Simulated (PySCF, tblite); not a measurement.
# C₅H₁₆AsBO: geometry, infrared bands and NMR shifts, part 2 of 2

tblite 0.8.0 and PySCF 2.14.0. Atoms count from 0.

**3. Harmonic vibrations with GFN2-xTB**

The job: settings as JSON, then the geometry in Å.

```
{"job": {"kind": "ir", "xc": "GFN2-xTB", "basis": "xTB"}, "charge": 0, "multiplicity": 1}
C      3.083985     0.227111     0.750276
B      3.009463     0.763081    -0.734814
O      2.008206     0.317880    -1.497317
As    -0.096663    -1.527224    -0.808054
C     -1.320701    -0.240889     0.144677
C     -1.302976    -0.599298     1.627893
C     -2.744060    -0.334872    -0.391098
C     -0.803581     1.181364    -0.040904
H      2.866672     1.023318     1.460269
H      2.369691    -0.577971     0.915577
H      4.077905    -0.137851     0.996838
H      3.799559     1.538782    -1.151878
H      1.957453     0.638659    -2.397963
H     -1.149203    -2.617426    -0.838887
H     -0.543366    -1.105621    -2.179980
H     -1.666212    -1.617484     1.778484
H     -0.287111    -0.535431     2.021817
H     -1.935461     0.078162     2.203642
H     -2.770672    -0.096416    -1.455114
H     -3.142936    -1.340109    -0.254643
H     -3.399429     0.365800     0.129711
H      0.214285     1.271585     0.336563
H     -0.802167     1.448792    -1.098598
H     -1.434418     1.895823     0.491057
```

Standard output:

```text
mode    cm-1     km/mol
  1      27.2      0.16
  2      39.4      0.94
  3      56.2      0.89
  4      68.6      0.79
  5      85.4      0.15
  6     115.8      1.52
  7     136.4      2.74
  8     208.4      0.16
  9     221.9      0.28
 10     243.9      0.61
 11     257.0      1.63
 12     264.4      0.11
 13     270.7      1.28
 14     291.0      5.25
 15     380.2      3.21
 16     385.4      0.29
 17     387.1      0.31
 18     535.3      4.92
 19     540.8     45.56
 20     726.4     48.27
 21     757.6    108.06
 22     759.9     35.26
 23     823.8      5.88
 24     862.5      4.09
 25     897.8    128.27
 26     912.5     63.37
 27     960.7      0.04
 28     967.4      0.18
 29     968.8      0.06
 30    1022.2    132.73
 31    1032.7      3.98
 32    1033.1      3.46
 33    1043.5     82.41
 34    1123.9    160.42
 35    1194.9     19.89
 36    1232.6      3.83
 37    1234.0      6.27
 38    1309.4    273.88
 39    1378.2     45.45
 40    1401.8      5.59
 41    1404.0      3.19
 42    1424.1      0.99
 43    1476.1      1.78
 44    1485.5      0.53
 45    1486.7      0.25
 46    1489.6      0.14
 47    1490.9      0.02
 48    1504.3      3.95
 49    1504.8      4.09
 50    1505.8      3.37
 51    1845.8    850.18
 52    1912.7    689.79
 53    2517.0    228.48
 54    2972.3      4.60
 55    2974.7     16.39
 56    2977.7     34.67
 57    2981.4    165.94
 58    2984.6     13.27
 59    2989.6     30.03
 60    2992.4    105.41
 61    3000.3     35.58
 62    3012.2     19.24
 63    3015.3     50.85
 64    3016.6     32.48
 65    3039.0     26.01
 66    3600.3     14.68
```

Which atoms move in the most intense modes:

```
cm⁻¹  km/mol                                   atoms
 898   128.3    B1 27 %, H11 20 %, H8 17 %, H10 15 %
1022   132.7                      H14 47 %, H13 46 %
1124   160.4    H11 33 %, B1 24 %, O2 24 %, H12 15 %
1309   273.9                        B1 64 %, O2 20 %
1846   850.2                                H13 98 %
1913   689.8                                H14 98 %
2517   228.5                                H11 92 %
2981   165.9  H15 20 %, H17 19 %, H23 15 %, H16 14 %
```

The optimised geometry no longer has the bonds of the starting formula, so what follows describes that rearranged structure.

**4. Nuclear shieldings: PBE0/pcSseg-1**

Settings changed since step 3:

```diff
@@ -1,2 +1,2 @@
-{"job": {"kind": "ir", "xc": "GFN2-xTB", "basis": "xTB"}, "charge": 0, "multiplicity": 1}
+{"job": {"kind": "nmr", "xc": "PBE0", "basis": "pcSseg-1"}, "charge": 0, "multiplicity": 1}
 C      3.083985     0.227111     0.750276
```

Level: GIAO PBE0/pcSseg-1 NMR shielding, non-relativistic, gas phase.

Standard output:

```text
coarse grid: 83144 points
cycle   1  E = -2535.1011983821  dE = -3.749e-01  |g| = 1.002e+00  |ddm| = 4.079e+00
cycle   2  E = -2534.9909928077  dE =  1.102e-01  |g| = 1.166e+00  |ddm| = 1.478e+00
cycle   3  E = -2535.2270661778  dE = -2.361e-01  |g| = 2.389e-01  |ddm| = 1.052e+00
cycle   4  E = -2535.2368151793  dE = -9.749e-03  |g| = 5.751e-02  |ddm| = 1.759e-01
cycle   5  E = -2535.2374076341  dE = -5.925e-04  |g| = 9.923e-03  |ddm| = 4.704e-02
cycle   6  E = -2535.2374319194  dE = -2.429e-05  |g| = 2.606e-03  |ddm| = 1.367e-02
cycle   7  E = -2535.2374333647  dE = -1.445e-06  |g| = 1.285e-03  |ddm| = 3.846e-03
final grid: 177488 points
cycle   8  E = -2535.2374462517  dE =  3.345e-07  |g| = 1.903e-03  |ddm| = 4.299e-03
cycle   9  E = -2535.2374449884  dE =  1.263e-06  |g| = 2.944e-03  |ddm| = 4.396e-03
cycle  10  E = -2535.2374471282  dE = -2.140e-06  |g| = 8.924e-05  |ddm| = 2.741e-03
cycle  11  E = -2535.2374471303  dE = -2.130e-09  |g| = 1.280e-05  |ddm| = 9.534e-05
cycle  12  E = -2535.2374471304  dE = -3.593e-11  |g| = 4.188e-06  |ddm| = 1.272e-05
converged SCF energy = -2535.2374471304

GIAO shielding tensors (ppm)
atom      isotropic    diamagn.    paramagn.     s11        s22        s33       span
  0 C      178.184     254.594     -76.410    160.471    182.129    191.954     31.483
  1 B       49.519     189.884    -140.365      1.482     46.045    101.029     99.547
  2 O      120.650     397.248    -276.598    -51.954    132.081    281.822    333.776
  3 As    1539.275    2876.776   -1337.501   1342.998   1390.940   1883.886    540.887
  4 C      151.195     244.569     -93.374    140.998    147.608    164.979     23.981
  5 C      154.511     248.725     -94.213    138.066    141.037    184.431     46.365
  6 C      144.361     246.754    -102.392    118.173    132.872    182.040     63.867
  7 C      152.733     250.187     -97.454    137.695    141.413    179.089     41.394
  8 H       31.319      31.497      -0.178     27.055     30.672     36.229      9.174
  9 H       30.346      34.278      -3.931     25.104     29.237     36.697     11.593
 10 H       31.138      27.906       3.232     27.304     28.334     37.776     10.472
 11 H       26.056      27.633      -1.577     24.452     25.673     28.042      3.590
 12 H       25.586      30.875      -5.289     21.401     24.107     31.250      9.849
 13 H       28.498      32.576      -4.079     21.704     25.080     38.709     17.005
 14 H       28.738      32.573      -3.835     23.324     24.730     38.161     14.837
 15 H       30.307      31.941      -1.633     26.059     28.268     36.594     10.535
 16 H       30.121      31.939      -1.818     25.303     29.298     35.762     10.459
 17 H       30.669      31.598      -0.929     27.185     27.446     37.377     10.192
 18 H       29.924      31.078      -1.154     25.696     28.364     35.711     10.014
 19 H       29.951      31.253      -1.302     25.756     28.243     35.854     10.098
 20 H       30.433      30.509      -0.076     26.320     27.259     37.720     11.401
 21 H       30.012      34.474      -4.462     24.917     29.120     35.999     11.082
 22 H       30.462      33.750      -3.287     26.844     28.734     35.809      8.965
 23 H       30.661      32.967      -2.306     27.021     27.988     36.973      9.952
```

Run time: 59 s. Hardware: 1 thread of Arm Neoverse V2, shared host; peak memory 1.1 GiB.

Shifts follow as δ = σ(reference) − σ, with reference shieldings (ppm) from runs at the same level and on the same kind of geometry: ¹H TMS 31.72, ¹³C TMS 186.9, ¹⁷O H2O 336.1, ¹¹B BF3·OEt2 100.1, ⁷⁵As AsH3 1989. The references are single molecules in the gas phase, so shifts against H2O, NH3, PH3, H3PO4 or CFCl3 are not on the usual liquid scales and can be off by tens of ppm. Shifts against hydride references such as AlH4− lie on their own scale. Each atom is listed at this fixed geometry, with no averaging over motion; a spectrum would average atoms that exchange fast.

```
atoms  σ (ppm)  δ (ppm)
   C6    144.4     42.6
   C4    151.2     35.7
   C7    152.7     34.2
   C5    154.5     32.4
   C0    178.2      8.7
  H12    25.59     6.13
  H11    26.06     5.66
  H13    28.50     3.22
  H14    28.74     2.98
  H18    29.92     1.79
  H19    29.95     1.77
  H21    30.01     1.70
  H16    30.12     1.60
  H15    30.31     1.41
   H9    30.35     1.37
  H20    30.43     1.28
  H22    30.46     1.25
  H23    30.66     1.06
  H17    30.67     1.05
  H10    31.14     0.58
   H8    31.32     0.40
   B1     49.5     50.5
   O2    120.6    215.4
  As3     1539      449
```

Charges from the same density, by scheme (e):

```
atoms  Mulliken    IAO  Hirshfeld  ESP fit
   C0     -0.55  -0.59      -0.20    -0.52
   B1      0.35   0.29       0.20     0.51
   O2     -0.39  -0.49      -0.19    -0.55
  As3      0.10   0.21       0.14    -0.16
   C4     -0.72  -0.08      -0.01     0.68
   C5     -0.16  -0.41      -0.13    -0.63
   C6     -0.13  -0.41      -0.13    -0.52
   C7     -0.15  -0.41      -0.13    -0.63
```

Mayer bond orders: C0–B1 1.02, B1–O2 1.28, B1–As3 -0.01, As3–C4 0.95, C4–C5 0.99, C4–C6 1.00, C4–C7 0.99.

The fields below are evaluated on a grid from the run's orbitals.

Frontier orbitals at PBE0/pcSseg-1, with the share of their density that lies nearest to each atom:

```
orbital  energy (eV)                     lies on
   HOMO        -6.65  As3 54 %; C4 11 %; H13 9 %
   LUMO         0.21  B1 49 %; H11 17 %; O2 14 %
```

ELF in a plane through or near 7 of the atoms.

Ten even steps from ' ' (0.00) to '@' (1.00):
```
                                                        
                                                        
                                                        
                            ::..                        
                          **@@**::--==..                
            ..++**..      @@@@@@**##%%==                
        ::----##%%--..    %%@@@@::==##--                
        ==****++**++--      --++======                  
        ..--++..--==::        ==@@%%--                  
          ..**@@@@--        ::++++--##==++--            
        ::--==::--::..      --**::**@@::**++..          
      ++@@@@%%==--##%%**    ..--==++**::++--..          
      ##@@@@%%--%%++%%%%          ..%%@@##::            
      --@@%%==..++%%%%++          ..@@@@@@--            
        ==::    ##@@%%--    ..::    ##@@@@::            
                ##@@%%::    ..::      ==::              
                --##==                                  
                                                        
                                                        
                                                        
```
The map spans 13.3 Å across and 9.8 Å up, centred on the molecule. Atoms in the plane (x, y in Å): B1 (-3.1, -0.6), O2 (-2.1, -1.4), C4 (1.3, 0.1), C5 (1.5, 1.6), C6 (2.7, -0.5), H12 (-2.2, -2.3), H18 (2.7, -1.6).

On the surface of density 0.002 e/bohr³ the electrostatic potential runs from -0.93 V near As3 to 2.23 V near H12.

**5. What came out**

This closing draws on all 2 parts.

```
                                   quantity                                                                                            value
  strongest single infrared mode (GFN2-xTB)                                                                            1846 cm⁻¹, 850 km/mol
               zero-point energy (GFN2-xTB)                                                                                   124.0 kcal/mol
     ¹³C shifts against TMS (PBE0/pcSseg-1)                                                                  42.6, 35.7, 34.2, 32.4, 8.7 ppm
      ¹H shifts against TMS (PBE0/pcSseg-1)  6.13, 5.66, 3.22, 2.98, 1.79, 1.77, 1.70, 1.60, 1.41, 1.37, 1.28, 1.25, 1.06, 1.05 ppm and more
¹¹B shifts against BF3·OEt2 (PBE0/pcSseg-1)                                                                                         50.5 ppm
     ¹⁷O shifts against H2O (PBE0/pcSseg-1)                                                                                        215.4 ppm
   ⁷⁵As shifts against AsH3 (PBE0/pcSseg-1)                                                                                          449 ppm
      surface potential, least and greatest                                                                               -0.93 V and 2.23 V
```

**Reading.** Over 288 steps the energy fell by 2.007 eV; of the close pairs, B1–As3 changed most, 2.058 to 3.860 Å. All 66 modes are real, so the xTB geometry is a minimum. The strongest single mode, at 1846 cm⁻¹, moves mainly H13. Unscaled tight-binding wavenumbers are off by several per cent, some by more. Its intensities can rank the bands wrongly. The structure rearranged or came apart on optimisation; the results belong to the end geometry, not to the formula as drawn. Shifts at one fixed geometry are not the observed spectrum, which averages over the motion. At PBE0/pcSseg-1: Shielding is most anisotropic at As3 (span 541 ppm, paramagnetic term -1338 ppm). Spin-orbit coupling is left out, which matters for shieldings and couplings at and beside the heavy atoms.
